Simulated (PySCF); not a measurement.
**C₆H₁₀BP: runs on many settings**

Which settings matter for C₆H₁₀BP (`C#CCB(P)C(=C)C`), and how do bad ones show?

The runs use PySCF 2.14.0, with density-fitted response routines of our own; the level of theory stands in each step. All values are computed, except where a source is named. Atoms are numbered from 0 throughout.

## 1. The starting structure

18 atoms, charge 0, multiplicity 1; geometry from: GFN2-xTB.

Bonds of the start (Å): C0–C1 1.20, C1–C2 1.45, C2–B3 1.59, B3–P4 1.89, B3–C5 1.55, C5–C6 1.34, C5–C7 1.51, C0–H8 1.05, C2–H9 1.09, C2–H10 1.09, P4–H11 1.38, P4–H12 1.38, C6–H13 1.08, C6–H14 1.08, C7–H15 1.09, C7–H16 1.09, C7–H17 1.09.

## 2. Nuclear shieldings: PBE0/pcSseg-1

Job settings and geometry (Å):

```
{"job": {"kind": "nmr", "xc": "PBE0", "basis": "pcSseg-1"}, "charge": 0, "multiplicity": 1}
C     -2.399351     1.574963    -0.995311
C     -1.949173     0.986490    -0.054614
C     -1.372362     0.239927     1.048292
B     -0.249111    -0.689125     0.403688
P     -0.726028    -2.453417    -0.063886
C      1.206305    -0.175550     0.221301
C      2.230413    -1.027502     0.117705
C      1.466535     1.307384     0.211199
H     -2.818357     2.110157    -1.793815
H     -0.989261     0.953230     1.781936
H     -2.173563    -0.334574     1.523888
H     -0.138771    -2.541925    -1.310978
H     -1.998022    -2.204492    -0.543630
H      2.074422    -2.095912     0.131336
H      3.255285    -0.697598     0.037302
H      0.777124     1.807751    -0.466195
H      1.307282     1.719839     1.206926
H      2.487874     1.526673    -0.091439
```

Level: GIAO PBE0/pcSseg-1 NMR shielding, non-relativistic, gas phase.

Run with:

```console
$ OMP_NUM_THREADS=1 python probes_run.py task.json out
```

The driver reads the jobs from task.json and runs them one after another.

What it wrote:

```text
coarse grid: 15432 points
cycle   1  E = -600.1609728000  dE =  8.823e-01  |g| = 4.491e-01  |ddm| = 3.906e+00
cycle   2  E = -600.1656877892  dE = -4.715e-03  |g| = 4.317e-01  |ddm| = 1.031e+00
cycle   3  E = -600.2159664335  dE = -5.028e-02  |g| = 7.480e-02  |ddm| = 5.314e-01
cycle   4  E = -600.2171015903  dE = -1.135e-03  |g| = 3.852e-02  |ddm| = 1.064e-01
cycle   5  E = -600.2174610036  dE = -3.594e-04  |g| = 9.561e-03  |ddm| = 3.662e-02
cycle   6  E = -600.2174854527  dE = -2.445e-05  |g| = 3.099e-03  |ddm| = 1.319e-02
cycle   7  E = -600.2174871740  dE = -1.721e-06  |g| = 1.686e-03  |ddm| = 3.599e-03
final grid: 144104 points
cycle   8  E = -600.2652190732  dE = -3.595e-05  |g| = 9.450e-03  |ddm| = 4.855e-02
cycle   9  E = -600.2651845627  dE =  3.451e-05  |g| = 1.482e-02  |ddm| = 2.264e-02
cycle  10  E = -600.2652404212  dE = -5.586e-05  |g| = 3.549e-03  |ddm| = 1.446e-02
cycle  11  E = -600.2652435743  dE = -3.153e-06  |g| = 2.305e-04  |ddm| = 2.636e-03
cycle  12  E = -600.2652435874  dE = -1.315e-08  |g| = 1.011e-04  |ddm| = 4.480e-04
cycle  13  E = -600.2652435901  dE = -2.710e-09  |g| = 2.940e-05  |ddm| = 1.396e-04
cycle  14  E = -600.2652435903  dE = -1.826e-10  |g| = 1.297e-05  |ddm| = 3.542e-05
converged SCF energy = -600.2652435903

GIAO shielding tensors (ppm)
atom      isotropic    diamagn.    paramagn.     s11        s22        s33       span
  0 C      110.033     258.803    -148.770     35.959     38.042    256.098    220.139
  1 C      102.923     266.478    -163.555      3.785     14.056    290.929    287.144
  2 C      170.779     250.878     -80.099    151.954    170.624    189.759     37.805
  3 B       21.953     191.174    -169.221    -57.484      5.535    117.810    175.294
  4 P      522.967     969.017    -446.050    468.352    493.772    606.777    138.425
  5 C       25.374     260.501    -235.127    -92.672     -6.050    174.843    267.515
  6 C       42.767     254.075    -211.308    -65.353     51.937    141.716    207.070
  7 C      162.700     248.057     -85.357    147.717    155.586    184.799     37.081
  8 H       30.395      35.042      -4.647     24.966     25.177     41.042     16.076
  9 H       29.180      29.614      -0.434     25.945     26.964     34.633      8.688
 10 H       29.030      28.090       0.940     25.651     27.134     34.304      8.653
 11 H       29.094      31.923      -2.829     24.363     27.202     35.716     11.352
 12 H       29.224      31.112      -1.888     24.435     28.082     35.156     10.721
 13 H       25.535      32.083      -6.548     22.094     24.414     30.096      8.002
 14 H       25.397      31.030      -5.633     22.405     24.883     28.901      6.496
 15 H       29.198      31.820      -2.622     24.301     29.754     33.539      9.238
 16 H       29.484      30.175      -0.690     25.551     28.588     34.313      8.762
 17 H       29.904      30.757      -0.853     25.962     28.783     34.969      9.007
```

Wall time 29 s (1 thread of Arm Neoverse V1, shared host); peak memory 0.86 GiB.

Shifts follow as δ = σ(reference) − σ, with reference shieldings (ppm) from runs at the same level and on the same kind of geometry: 1H TMS 31.72, 13C TMS 186.9, 31P H3PO4 318.4, 11B BF3·OEt2 100.1. The references are single molecules in the gas phase, so shifts against H2O, NH3, PH3, H3PO4 or CFCl3 are not on the usual liquid scales and can be off by tens of ppm. Atoms listed in one row are averaged.

| atoms | environment | σ (ppm) | δ (ppm) | δ scaled to CDCl3 |
| --- | --- | --- | --- | --- |
| C5 | fully substituted alkene carbon | 25.4 | 161.6 | 155.8 |
| C6 | terminal =CH2 carbon | 42.8 | 144.2 | 138.8 |
| C1 | alkyne carbon | 102.9 | 84.0 | 80.1 |
| C0 | terminal alkyne carbon | 110.0 | 76.9 | 73.1 |
| C7 | allylic methyl carbon | 162.7 | 24.2 | 21.7 |
| C2 | propargylic sp3 CH2 bonded to B | 170.8 | 16.1 | 13.8 |
| H14 | hydrogen on a terminal =CH2 carbon | 25.40 | 6.32 | 6.06 |
| H13 | hydrogen on a terminal =CH2 carbon | 25.53 | 6.18 | 5.93 |
| H9, H10 | hydrogen on a propargylic sp3 CH2 bonded to B | 29.11 | 2.61 | 2.57 |
| H11, H12 | hydrogen on a phosphorus bonded to B | 29.16 | 2.56 | – |
| H15, H16, H17 | hydrogen on an allylic methyl carbon | 29.53 | 2.19 | 2.17 |
| H8 | hydrogen on a terminal alkyne carbon | 30.40 | 1.32 | 1.35 |
| B3 | boron bonded to 2 C, P | 22.0 | 78.1 | – |
| P4 | phosphorus bonded to B, 2 H | 523.0 | -204.6 | – |

The scaled column applies a straight-line fit of computed shieldings to shifts measured in CDCl3 (root-mean-square error 0.16 ppm for H, 1.9 ppm for C).

Charges from the same density, by scheme (e):

| atoms | Mulliken | IAO | Hirshfeld | ESP fit |
| --- | --- | --- | --- | --- |
| C0 | -0.41 | -0.27 | -0.13 | -0.47 |
| C1 | 0.09 | -0.01 | -0.03 | 0.01 |
| C2 | -0.29 | -0.41 | -0.12 | -0.29 |
| B3 | 0.44 | 0.09 | 0.13 | 0.20 |
| P4 | -0.11 | 0.08 | 0.01 | -0.41 |
| C5 | -0.54 | -0.09 | -0.06 | 0.25 |
| C6 | -0.09 | -0.27 | -0.08 | -0.56 |
| C7 | -0.18 | -0.42 | -0.12 | -0.57 |

Mayer bond orders: C0–C1 2.56, C1–C2 1.07, C2–B3 0.92, B3–P4 1.18, B3–C5 0.94, C5–C6 1.94, C5–C7 1.06.

## 3. Excited states and response: PBE0/def2-SVPD

The job, as its differences from that of step 2:

```diff
@@ -1,2 +1,2 @@
-{"job": {"kind": "nmr", "xc": "PBE0", "basis": "pcSseg-1"}, "charge": 0, "multiplicity": 1}
+{"job": {"kind": "uv", "xc": "PBE0", "basis": "def2-SVPD", "nstates": 6, "ntriplets": 2}, "charge": 0, "multiplicity": 1}
 C     -2.399351     1.574963    -0.995311
```

With the program's defaults for keys left out, this is: TDDFT PBE0/def2-SVPD, vertical, gas phase, core orbitals frozen in the response.

What it wrote:

```text
coarse grid: 15432 points
cycle   1  E = -599.9017376525  dE =  8.185e-01  |g| = 4.273e-01  |ddm| = 9.379e+00
cycle   2  E = -599.9040235538  dE = -2.286e-03  |g| = 4.186e-01  |ddm| = 2.324e+00
cycle   3  E = -599.9534154928  dE = -4.939e-02  |g| = 7.781e-02  |ddm| = 9.652e-01
cycle   4  E = -599.9547074998  dE = -1.292e-03  |g| = 3.922e-02  |ddm| = 2.008e-01
cycle   5  E = -599.9550891556  dE = -3.817e-04  |g| = 1.100e-02  |ddm| = 7.909e-02
cycle   6  E = -599.9551211255  dE = -3.197e-05  |g| = 4.082e-03  |ddm| = 2.809e-02
cycle   7  E = -599.9551247895  dE = -3.664e-06  |g| = 1.608e-03  |ddm| = 7.473e-03
final grid: 144104 points
cycle   8  E = -600.0325932816  dE = -4.016e-05  |g| = 9.060e-03  |ddm| = 2.346e-01
cycle   9  E = -600.0325644154  dE =  2.887e-05  |g| = 1.370e-02  |ddm| = 3.904e-02
cycle  10  E = -600.0326136219  dE = -4.921e-05  |g| = 3.435e-03  |ddm| = 2.253e-02
cycle  11  E = -600.0326166526  dE = -3.031e-06  |g| = 2.412e-04  |ddm| = 5.219e-03
cycle  12  E = -600.0326166686  dE = -1.599e-08  |g| = 9.855e-05  |ddm| = 8.864e-04
cycle  13  E = -600.0326166715  dE = -2.821e-09  |g| = 2.642e-05  |ddm| = 2.854e-04
cycle  14  E = -600.0326166716  dE = -1.680e-10  |g| = 1.114e-05  |ddm| = 9.329e-05
converged SCF energy = -600.0326166716

Static polarisability (au): isotropic 111.260, principal 88.063 115.300 130.417

Singlet excitations
state   eV       nm        f      main configurations
  1   4.2660    290.6   0.08455   H->L 0.93
  2   4.7191    262.7   0.06672   H-1->L 0.94
  3   4.9004    253.0   0.00508   H-2->L 0.96
  4   5.4353    228.1   0.08844   H-3->L 0.80, H-4->L 0.12
  5   5.8257    212.8   0.04486   H-4->L 0.82, H-3->L 0.11
  6   6.3304    195.9   0.01453   H->L+1 0.95

Triplet excitations (Tamm-Dancoff, eV): 3.1594 3.9240
```

It took 44 s on 1 thread of Arm Neoverse V1, shared host; peak memory 0.98 GiB.

Frontier orbitals and where they lie:

| orbital | eV | atoms |
| --- | --- | --- |
| HOMO−3 | -8.15 | C5 25 %, C6 22 %, P4 12 % |
| HOMO−2 | -7.86 | C0 40 %, C1 38 %, C2 8 % |
| HOMO−1 | -7.62 | C0 35 %, C1 31 %, C2 9 % |
| HOMO | -7.05 | P4 45 %, C6 13 %, B3 12 % |
| LUMO | -1.82 | B3 30 %, C6 19 %, C5 15 % |
| LUMO+1 | 0.34 | B3 30 %, P4 12 %, C6 7 % |
| LUMO+2 | 0.79 | P4 18 %, C0 12 %, C1 10 % |

With each of the 6 states as a Gaussian band of 0.4 eV half-width at 1/e, the curve within the window shown has maxima at 279 nm (ε 4,600), 225 nm (ε 4,500) L/(mol cm). Beyond the last state computed it falls off for lack of states. The curve at chosen wavelengths:

| nm | ε (L/mol/cm) |
| --- | --- |
| 187 | 367 |
| 193 | 758 |
| 199 | 1274 |
| 205 | 2033 |
| 211 | 3013 |
| 217 | 3949 |
| 223 | 4478 |
| 229 | 4377 |
| 235 | 3811 |
| 241 | 3253 |
| 247 | 3070 |
| 253 | 3289 |
| 259 | 3703 |
| 266 | 4164 |
| 272 | 4434 |
| 278 | 4552 |
| 284 | 4492 |
| 290 | 4230 |
| 296 | 3773 |
| 302 | 3175 |
| 308 | 2521 |
| 314 | 1891 |
| 320 | 1346 |
| 326 | 912 |
| 332 | 592 |
| 338 | 370 |

Ground-state properties from the same run:

| property | computed |
| --- | --- |
| dipole moment (D) | 0.96 |
| polarisability (Å³) | 16.49 |
| HOMO–LUMO gap (eV) | 5.22 |
| −ε(HOMO) (eV) | 7.05 |

## 4. Indirect couplings: mPW1PW91/IGLO-II

The job, as its differences from that of step 3:

```diff
@@ -1,2 +1,2 @@
-{"job": {"kind": "uv", "xc": "PBE0", "basis": "def2-SVPD", "nstates": 6, "ntriplets": 2}, "charge": 0, "multiplicity": 1}
+{"job": {"kind": "j", "xc": "mPW1PW91", "basis": "IGLO-II"}, "charge": 0, "multiplicity": 1}
 C     -2.399351     1.574963    -0.995311
```

With the program's defaults for keys left out, this is: mPW1PW91/IGLO-II indirect spin-spin coupling, non-relativistic, gas phase.

What it wrote:

```text
coarse grid: 15432 points
cycle   1  E = -600.7127591887  dE =  8.617e-01  |g| = 4.848e-01  |ddm| = 3.446e+00
cycle   2  E = -600.7173091502  dE = -4.550e-03  |g| = 4.487e-01  |ddm| = 7.887e-01
cycle   3  E = -600.7697914807  dE = -5.248e-02  |g| = 8.418e-02  |ddm| = 4.360e-01
cycle   4  E = -600.7710479984  dE = -1.257e-03  |g| = 5.074e-02  |ddm| = 1.036e-01
cycle   5  E = -600.7716735609  dE = -6.256e-04  |g| = 9.891e-03  |ddm| = 3.835e-02
cycle   6  E = -600.7716989080  dE = -2.535e-05  |g| = 3.481e-03  |ddm| = 1.248e-02
cycle   7  E = -600.7717013947  dE = -2.487e-06  |g| = 1.395e-03  |ddm| = 3.379e-03
final grid: 144104 points
cycle   8  E = -600.7678816236  dE = -7.341e-05  |g| = 7.645e-03  |ddm| = 3.234e-02
cycle   9  E = -600.7678604255  dE =  2.120e-05  |g| = 1.159e-02  |ddm| = 1.380e-02
cycle  10  E = -600.7678930305  dE = -3.260e-05  |g| = 3.026e-03  |ddm| = 9.308e-03
cycle  11  E = -600.7678952074  dE = -2.177e-06  |g| = 3.659e-04  |ddm| = 1.922e-03
cycle  12  E = -600.7678952410  dE = -3.364e-08  |g| = 1.111e-04  |ddm| = 4.400e-04
cycle  13  E = -600.7678952439  dE = -2.861e-09  |g| = 5.075e-05  |ddm| = 1.323e-04
cycle  14  E = -600.7678952445  dE = -6.057e-10  |g| = 1.373e-05  |ddm| = 4.202e-05
converged SCF energy = -600.7678952445

Indirect spin-spin couplings (Hz)
  i      j    bonds     total        FC       PSO       DSO        SD
  0 C    1 C    1    188.032   180.654     7.272     0.107         -
  0 C    2 C    2     10.058    10.458    -0.264    -0.136         -
  0 C    3 B    3      2.160     1.784     0.130    -0.032     0.279
  0 C    4 P    4      0.925     1.076     0.010    -0.045    -0.115
  0 C    5 C    4     -0.196    -0.175    -0.008    -0.013         -
  0 C    8 H    1    240.578   241.525    -1.447     0.501         -
  0 C    9 H    3      4.163     3.966     0.617    -0.419         -
  0 C   10 H    3      4.301     4.109     0.608    -0.416         -
  0 C   11 H    5      0.326     0.378     0.004    -0.056         -
  0 C   16 H    6     -0.167    -0.103     0.035    -0.099         -
  1 C    2 C    1     56.353    57.954    -1.827     0.226         -
  1 C    3 B    2     -6.145    -6.036    -0.056     0.110    -0.163
  1 C    4 P    3     10.974    10.824    -0.021     0.008     0.163
  1 C    5 C    3     -0.040    -0.066    -0.010     0.036         -
  1 C    8 H    2     47.724    43.216     5.693    -1.185         -
  1 C    9 H    2    -14.766   -14.676    -0.055    -0.035         -
  1 C   10 H    2    -15.156   -15.075    -0.045    -0.036         -
  1 C   11 H    4      1.483     1.490     0.035    -0.043         -
  1 C   12 H    4      0.863     0.761    -0.183     0.285         -
  1 C   13 H    5     -0.321    -0.314     0.140    -0.148         -
  1 C   14 H    5     -0.388    -0.378     0.170    -0.180         -
  1 C   16 H    5     -0.173    -0.223    -0.041     0.091         -
  2 C    3 B    1     45.894    46.791    -1.559     0.293     0.369
  2 C    4 P    2     10.565    11.603    -0.802     0.023    -0.259
  2 C    5 C    2      1.679     1.743    -0.118     0.054         -
  2 C    6 C    3      2.925     2.810     0.159    -0.045         -
  2 C    7 C    3      1.639     1.646    -0.042     0.034         -
  2 C    8 H    3      3.602     3.502     0.579    -0.479         -
  2 C    9 H    1    120.670   118.855     0.914     0.902         -
  2 C   10 H    1    119.624   117.785     0.946     0.893         -
  2 C   11 H    3      5.312     5.435     0.135    -0.258         -
  2 C   12 H    3      2.341     2.313    -0.165     0.193         -
  2 C   14 H    4      0.885     0.894     0.232    -0.240         -
  2 C   17 H    4      0.574     0.574     0.251    -0.251         -
  3 B    4 P    1     40.406    52.894   -13.191     0.241     0.462
  3 B    5 C    1     65.571    66.787    -1.889     0.329     0.345
  3 B    6 C    2      3.947     3.228     0.459     0.001     0.260
  3 B    7 C    2      3.288     3.300     0.010     0.026    -0.048
  3 B    8 H    4     -2.147    -2.138     0.249    -0.248    -0.010
  3 B    9 H    2     -6.693    -6.580    -0.164    -0.044     0.095
  3 B   10 H    2     -7.226    -6.999    -0.290    -0.025     0.088
  3 B   11 H    2     -4.136    -3.622    -0.524    -0.018     0.028
  3 B   12 H    2     -3.631    -3.134    -0.532     0.013     0.022
  3 B   13 H    3      6.735     6.774    -0.232     0.195    -0.002
  3 B   14 H    3     10.178    10.248     0.496    -0.492    -0.073
  3 B   15 H    3      2.457     2.474    -0.205     0.204    -0.016
  3 B   16 H    3      1.502     1.626    -0.143     0.043    -0.023
  3 B   17 H    3      6.705     6.664     0.451    -0.425     0.015
  4 P    5 C    2      4.309     4.647    -0.509     0.029     0.143
  4 P    6 C    3     16.841    17.223    -0.069     0.016    -0.329
  4 P    7 C    3      4.644     4.405     0.200    -0.070     0.108
  4 P    8 H    5     -0.469    -0.451     0.206    -0.248     0.024
  4 P    9 H    3      3.821     3.896     0.318    -0.424     0.031
  4 P   10 H    3     13.705    14.098    -0.294     0.156    -0.253
  4 P   11 H    1    200.235   193.568     6.733     0.416    -0.483
  4 P   12 H    1    203.616   196.740     6.908     0.419    -0.451
  4 P   13 H    4     -0.473    -0.967    -0.001     0.439     0.056
  4 P   14 H    4      0.827     1.148     0.409    -0.401    -0.328
  4 P   15 H    4     -1.355    -1.388     0.204    -0.198     0.027
  4 P   16 H    4     -1.654    -1.826     0.325    -0.298     0.146
  4 P   17 H    4      2.979     2.902     0.378    -0.355     0.053
  5 C    6 C    1     62.336    71.715    -9.562     0.184         -
  5 C    7 C    1     32.962    33.915    -1.169     0.216         -
  5 C    9 H    3      3.524     3.553    -0.210     0.181         -
  5 C   10 H    3      5.229     5.260     0.189    -0.220         -
  5 C   11 H    3      0.758     0.808    -0.203     0.154         -
  5 C   12 H    3      2.837     2.962     0.108    -0.233         -
  5 C   13 H    2      0.321     2.193    -1.510    -0.361         -
  5 C   14 H    2     -4.170    -2.280    -1.457    -0.433         -
  5 C   15 H    2     -6.574    -6.456    -0.090    -0.027         -
  5 C   16 H    2     -7.494    -7.540     0.086    -0.039         -
  5 C   17 H    2     -5.247    -4.918    -0.204    -0.124         -
  6 C    7 C    2      0.580     0.974    -0.360    -0.035         -
  6 C    9 H    4     -0.317    -0.347     0.206    -0.175         -
  6 C   10 H    4      0.407     0.440     0.217    -0.249         -
  6 C   11 H    4      0.757     0.751    -0.175     0.180         -
  6 C   12 H    4      2.201     2.316     0.218    -0.334         -
  6 C   13 H    1    144.542   143.978    -0.142     0.705         -
  6 C   14 H    1    146.394   145.957    -0.222     0.659         -
  6 C   15 H    3      7.762     7.906     0.261    -0.405         -
  6 C   16 H    3      5.621     5.783     0.150    -0.312         -
  6 C   17 H    3      8.160     8.548    -0.440     0.052         -
  7 C   10 H    4     -0.180    -0.185     0.263    -0.259         -
  7 C   12 H    4      0.314     0.348     0.159    -0.193         -
  7 C   13 H    3     12.212    12.321     0.362    -0.471         -
  7 C   14 H    3      8.761     8.917    -0.161     0.005         -
  7 C   15 H    1    120.004   118.425     0.837     0.742         -
  7 C   16 H    1    114.794   113.061     0.998     0.735         -
  7 C   17 H    1    119.020   117.435     0.871     0.714         -
  8 H    9 H    4     -4.742    -4.615     1.392    -1.519         -
  8 H   10 H    4     -4.925    -4.803     1.391    -1.513         -
  8 H   11 H    6     -0.346    -0.276     0.272    -0.342         -
  9 H   10 H    2    -15.533   -15.646     2.143    -2.030         -
  9 H   11 H    4     -0.951    -0.707     1.175    -1.418         -
  9 H   12 H    4      1.640     1.691     1.079    -1.129         -
  9 H   16 H    5      0.229    -0.025    -2.058     2.312         -
 10 H   11 H    4      0.701     1.107     1.054    -1.461         -
 10 H   12 H    4      0.200    -0.047    -1.102     1.348         -
 10 H   14 H    5      0.382     0.493     1.011    -1.123         -
 10 H   16 H    5      0.282     0.289     0.706    -0.714         -
 11 H   12 H    2     -7.871    -7.701     0.977    -1.146         -
 11 H   13 H    5     -0.283    -0.565    -1.373     1.655         -
 11 H   14 H    5     -0.651    -0.651     0.553    -0.552         -
 11 H   15 H    5     -0.177    -0.166     0.075    -0.086         -
 11 H   16 H    5     -0.521    -0.422     0.793    -0.892         -
 12 H   13 H    5     -0.551    -0.072     1.017    -1.497         -
 12 H   14 H    5     -0.192     0.073     1.117    -1.382         -
 12 H   15 H    5     -0.152    -0.082     0.256    -0.326         -
 12 H   16 H    5     -0.312    -0.184     0.710    -0.838         -
 12 H   17 H    5      0.395     0.541     0.836    -0.982         -
 13 H   14 H    2     -1.972    -2.034     3.226    -3.165         -
 13 H   15 H    4     -1.980    -1.823     1.484    -1.641         -
 13 H   16 H    4     -3.966    -3.809     1.416    -1.573         -
 13 H   17 H    4     -0.315    -0.120     1.395    -1.589         -
 14 H   15 H    4     -2.642    -2.487     1.168    -1.323         -
 14 H   16 H    4     -3.951    -3.800     0.689    -0.840         -
 14 H   17 H    4     -0.461    -0.535    -1.563     1.637         -
 15 H   16 H    2    -18.479   -18.515     2.264    -2.227         -
 15 H   17 H    2    -12.938   -12.915     2.439    -2.463         -
 16 H   17 H    2    -14.631   -14.623     2.425    -2.433         -
```

Wall time 74 s (1 thread of Arm Neoverse V1, shared host); peak memory 1.1 GiB.

A choice of the couplings up to four bonds, sorted by the number of bonds, with means over like pairs; isotopes 11B, 13C, 1H, 31P:

| pair | bonds | J (Hz) | Fermi contact (Hz) | dihedral (°) |
| --- | --- | --- | --- | --- |
| C0–H8 | 1 | 240.6 | 241.5 | – |
| P4–H11 | 1 | 201.9 | 195.2 | – |
| C0–C1 | 1 | 188.0 | 180.7 | – |
| C6–H14 | 1 | 146.4 | 146.0 | – |
| C6–H13 | 1 | 144.5 | 144.0 | – |
| C2–H9 | 1 | 120.1 | 118.3 | – |
| C7–H15 | 1 | 117.9 | 116.3 | – |
| B3–C5 | 1 | 65.6 | 66.8 | – |
| C5–C6 | 1 | 62.3 | 71.7 | – |
| C1–H8 | 2 | 47.7 | 43.2 | – |
| H9–H10 | 2 | -15.5 | -15.6 | – |
| H15–H16 | 2 | -15.3 | -15.4 | – |
| C1–H9 | 2 | -15.0 | -14.9 | – |
| C2–P4 | 2 | 10.6 | 11.6 | – |
| C0–C2 | 2 | 10.1 | 10.5 | – |
| H11–H12 | 2 | -7.9 | -7.7 | – |
| B3–H9 | 2 | -7.0 | -6.8 | – |
| C5–H15 | 2 | -6.4 | -6.3 | – |
| P4–C6 | 3 | 16.8 | 17.2 | -20 |
| C7–H13 | 3 | 12.2 | 12.3 | 179 |
| C1–P4 | 3 | 11.0 | 10.8 | -94 |
| B3–H14 | 3 | 10.2 | 10.2 | -177 |
| P4–H9 | 3 | 8.8 | 9.0 | – |
| C7–H14 | 3 | 8.8 | 8.9 | 1 |
| C6–H15 | 3 | 7.2 | 7.4 | – |
| B3–H13 | 3 | 6.7 | 6.8 | 2 |
| P4–C7 | 3 | 4.6 | 4.4 | 162 |
| H8–H9 | 4 | -4.8 | -4.7 | – |
| H14–H15 | 4 | -2.4 | -2.3 | – |
| B3–H8 | 4 | -2.1 | -2.1 | – |
| H13–H15 | 4 | -2.1 | -1.9 | – |
| C6–H11 | 4 | 1.5 | 1.5 | – |
| C1–H11 | 4 | 1.2 | 1.1 | – |

The spin-dipole term was solved for some atoms only; pairs without it lack that part.

Quadrupole couplings from the field gradients of the same density:

| atom | isotope | eQq/h (MHz) | η |
| --- | --- | --- | --- |
| B3 | 11B | 4.750 | 0.16 |

Shifts (PBE0/pcSseg-1, scaled to CDCl3 for protons on carbon, raw for the others) and these couplings together give the proton spectrum at 600 MHz below. Couplings to quadrupolar nuclei are left out.

1H NMR δ 6.06 (quint, J = 2.3 Hz, 1H), 5.93 (quint, J = 2.1 Hz, 1H), 2.57 (dd, J = 8.8, 4.8 Hz, 2H), 2.56 (d, J = 201.9 Hz, 2H), 2.17 (t, J = 2.2 Hz, 3H), 1.35 (t, J = 4.8 Hz, 1H). The letters are first-order; like nuclei with unlike couplings give more lines.

[end of part 1 of 2]
